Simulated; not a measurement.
Debugging a single point in a Gaussian basis of C2H3F2I, SMILES CC(F)(F)I (unnamed code through its Python package).

Run as a notebook:

```python
from pathlib import Path
import json

import dft as az

geometry_ang = [
    ("C", [-0.34, -0.5376, 0.555]),
    ("C", [0.363, 0.303, -0.4954]),
    ("F", [0.0984, -0.2274, -1.7346]),
    ("F", [1.7738, 0.1861, -0.2718]),
    ("I", [-0.1356, 2.3208, -0.5304]),
    ("H", [-0.1845, -0.1159, 1.5552]),
    ("H", [-0.0526, -1.5404, 0.5056]),
]
mol = az.Crystal.molecule()
for symbol, xyz in geometry_ang:
    mol = mol.atom(symbol, xyz)
```

```python
base = (
    mol.calculation()
    .basis(gaussian="def2-SVPD")
    .functional("hf")  # level of theory
    .orbitals()
)
print(base.to_yaml())
result = base.run(threads=1, runs_dir="out")
rep = result.report
```

    crystal:
      periodic: [false, false, false]
      atoms:
        - { symbol: C, position_ang: [-0.34, -0.5376, 0.555] }
        - { symbol: C, position_ang: [0.363, 0.303, -0.4954] }
        - { symbol: F, position_ang: [0.0984, -0.2274, -1.7346] }
        - { symbol: F, position_ang: [1.7738, 0.1861, -0.2718] }
        - { symbol: I, position_ang: [-0.1356, 2.3208, -0.5304] }
        - { symbol: H, position_ang: [-0.1845, -0.1159, 1.5552] }
        - { symbol: H, position_ang: [-0.0526, -1.5404, 0.5056] }
    basis:
      gaussian:
        orbitals: def2-SVPD
    hamiltonian:
      xc: hf
    output:
      orbitals: {}

```python
sorted(key for key in rep if key.endswith("_ev"))
```

    ['free_energy_ev', 'reference_energy_ev']

```python
rep["published_state_doubts"]
```

    []

```python
rep["free_energy_ev"]
```

    -15568.787554656854

```python
for key in ("converged", "free_energy_ev", "reference_energy_ev", "n_frozen", "n_occupied", "n_virtual"):
    print(f"{key:22s} {rep[key]}")

field = rep["mean_field"]
print("<S^2> =", round(abs(field["state"]["spin_squared"]), 4), " relativity:", field["relativity"])
print("passes:", field["passes"])
if "symmetry" in field:
    print("occupied orbitals by irrep:", field["symmetry"]["occupied"])

lines = Path(rep["orbitals_path"]).read_text().splitlines()
field_of = lambda key: [line.split("=")[1].strip() for line in lines if line.startswith(key)]
orbitals = [(27.211386 * float(e), s, float(n)) for e, s, n in zip(field_of("Ene="), field_of("Spin="), field_of("Occup="))]
homo = max(e for e, _, n in orbitals if n > 0.5)
lumo = min(e for e, _, n in orbitals if n < 0.5)
for e, spin, n in sorted(orbitals):
    if homo - 6 < e < lumo + 5:
        print(f"{spin:6s} {e:10.3f} eV  occupation {n:.0f}")
with open("c2h3f2i.json", "w") as handle:
    json.dump({k: rep[k] for k in ("free_energy_ev", "reference_energy_ev", "n_occupied", "n_virtual")}, handle, indent=1)
```

    converged              True
    free_energy_ev         -15568.787554656854
    reference_energy_ev    -15568.787554656854
    n_frozen               0
    n_occupied             [29, 28]
    n_virtual              [108, 109]
    <S^2> = 0.75  relativity: none
    passes: {'evaluations': 21, 'products': 21}
    occupied orbitals by irrep: [{'A': 29}, {'A': 28}]
    Alpha     -10.782 eV  occupation 2
    Alpha     -10.751 eV  occupation 2
    Alpha      -4.936 eV  occupation 1
    Alpha       1.350 eV  occupation 0
    Alpha       2.377 eV  occupation 0
    Alpha       2.462 eV  occupation 0
    Alpha       2.616 eV  occupation 0
    Alpha       2.837 eV  occupation 0
    Alpha       3.931 eV  occupation 0
    Alpha       4.473 eV  occupation 0
    Alpha       4.612 eV  occupation 0
    Alpha       5.067 eV  occupation 0
    Alpha       5.119 eV  occupation 0
    Alpha       5.659 eV  occupation 0
    Alpha       6.069 eV  occupation 0
    Alpha       6.208 eV  occupation 0

The session ran to its end, but the result can't be trusted. Why?

The fault: an atom is missing. Mended:

```diff
--- before
+++ after
@@
     ("H", [-0.0526, -1.5404, 0.5056]),
+    ("H", [-1.4302, -0.4457, 0.3605]),
 ]
```

Notebook, run cell by cell (the value of a cell's last expression is shown):

**Cell 1**
```python
from pathlib import Path
import json

import dft as az

geometry_ang = [
    ("C", [-0.34, -0.5376, 0.555]),
    ("C", [0.363, 0.303, -0.4954]),
    ("F", [0.0984, -0.2274, -1.7346]),
    ("F", [1.7738, 0.1861, -0.2718]),
    ("I", [-0.1356, 2.3208, -0.5304]),
    ("H", [-0.1845, -0.1159, 1.5552]),
    ("H", [-0.0526, -1.5404, 0.5056]),
    ("H", [-1.4302, -0.4457, 0.3605]),
]
mol = az.Crystal.molecule()
for symbol, xyz in geometry_ang:
    mol = mol.atom(symbol, xyz)
```

**Cell 2**
```python
base = (
    mol.calculation()
    .basis(gaussian="def2-SVPD")
    .functional("hf")  # level of theory
    .orbitals()
)
print(base.to_yaml())
result = base.run(threads=1, runs_dir="out")
rep = result.report
```
Output:
```text
crystal:
  periodic: [false, false, false]
  atoms:
    - { symbol: C, position_ang: [-0.34, -0.5376, 0.555] }
    - { symbol: C, position_ang: [0.363, 0.303, -0.4954] }
    - { symbol: F, position_ang: [0.0984, -0.2274, -1.7346] }
    - { symbol: F, position_ang: [1.7738, 0.1861, -0.2718] }
    - { symbol: I, position_ang: [-0.1356, 2.3208, -0.5304] }
    - { symbol: H, position_ang: [-0.1845, -0.1159, 1.5552] }
    - { symbol: H, position_ang: [-0.0526, -1.5404, 0.5056] }
    - { symbol: H, position_ang: [-1.4302, -0.4457, 0.3605] }
basis:
  gaussian:
    orbitals: def2-SVPD
hamiltonian:
  xc: hf
output:
  orbitals: {}
```

**Cell 3**
```python
sorted(key for key in rep if key.endswith("_ev"))
```
Output:
```text
['free_energy_ev', 'reference_energy_ev']
```

**Cell 4**
```python
rep["published_state_doubts"]
```
Output:
```text
[]
```

**Cell 5**
```python
rep["free_energy_ev"]
```
Output:
```text
-15586.366360281296
```

**Cell 6**
```python
for key in ("converged", "free_energy_ev", "reference_energy_ev", "n_frozen", "n_occupied", "n_virtual"):
    print(f"{key:22s} {rep[key]}")

field = rep["mean_field"]
print("<S^2> =", round(abs(field["state"]["spin_squared"]), 4), " relativity:", field["relativity"])
print("passes:", field["passes"])
if "symmetry" in field:
    print("occupied orbitals by irrep:", field["symmetry"]["occupied"])

lines = Path(rep["orbitals_path"]).read_text().splitlines()
field_of = lambda key: [line.split("=")[1].strip() for line in lines if line.startswith(key)]
orbitals = [(27.211386 * float(e), s, float(n)) for e, s, n in zip(field_of("Ene="), field_of("Spin="), field_of("Occup="))]
homo = max(e for e, _, n in orbitals if n > 0.5)
lumo = min(e for e, _, n in orbitals if n < 0.5)
for e, spin, n in sorted(orbitals):
    if homo - 6 < e < lumo + 5:
        print(f"{spin:6s} {e:10.3f} eV  occupation {n:.0f}")
with open("c2h3f2i.json", "w") as handle:
    json.dump({k: rep[k] for k in ("free_energy_ev", "reference_energy_ev", "n_occupied", "n_virtual")}, handle, indent=1)
```
Output:
```text
converged              True
free_energy_ev         -15586.366360281296
reference_energy_ev    -15586.366360281296
n_frozen               0
n_occupied             [29, 29]
n_virtual              [116, 116]
<S^2> = 0.0  relativity: none
passes: {'evaluations': 12, 'products': 19}
occupied orbitals by irrep: [{'A': 29}, {'A': 29}]
Alpha     -15.879 eV  occupation 2
Alpha     -15.555 eV  occupation 2
Alpha     -13.393 eV  occupation 2
Alpha     -10.712 eV  occupation 2
Alpha     -10.699 eV  occupation 2
Alpha       1.359 eV  occupation 0
Alpha       2.333 eV  occupation 0
Alpha       2.413 eV  occupation 0
Alpha       2.584 eV  occupation 0
Alpha       2.824 eV  occupation 0
Alpha       3.888 eV  occupation 0
Alpha       4.432 eV  occupation 0
Alpha       4.504 eV  occupation 0
Alpha       4.813 eV  occupation 0
Alpha       5.000 eV  occupation 0
Alpha       5.611 eV  occupation 0
Alpha       5.801 eV  occupation 0
Alpha       6.016 eV  occupation 0
Alpha       6.331 eV  occupation 0
```

It writes `c2h3f2i.json`:
```json
{
 "free_energy_ev": -15586.366360281296,
 "reference_energy_ev": -15586.366360281296,
 "n_occupied": [
  29,
  29
 ],
 "n_virtual": [
  116,
  116
 ]
}
```

Reading the output:
- Total energies depend on the basis set; only differences at equal settings carry meaning.
- The geometry is a force-field or estimated start, not a minimum of this method, and the basis set is short of its limit.
- def2 sets replace the cores of elements past krypton by effective core potentials.
- Alpha marks a spatial orbital of a restricted run, filled by both spins.
- Levels such as HOMO and LUMO are orbital energies: in Hartree-Fock the gap is too wide and the LUMO hangs on the basis.
- Run time: 2.4 s on 1 thread of Arm Neoverse V2 (shared host), peak memory 0.41 GiB.

(Lines on the test bed's own set-up are left out of the output.)
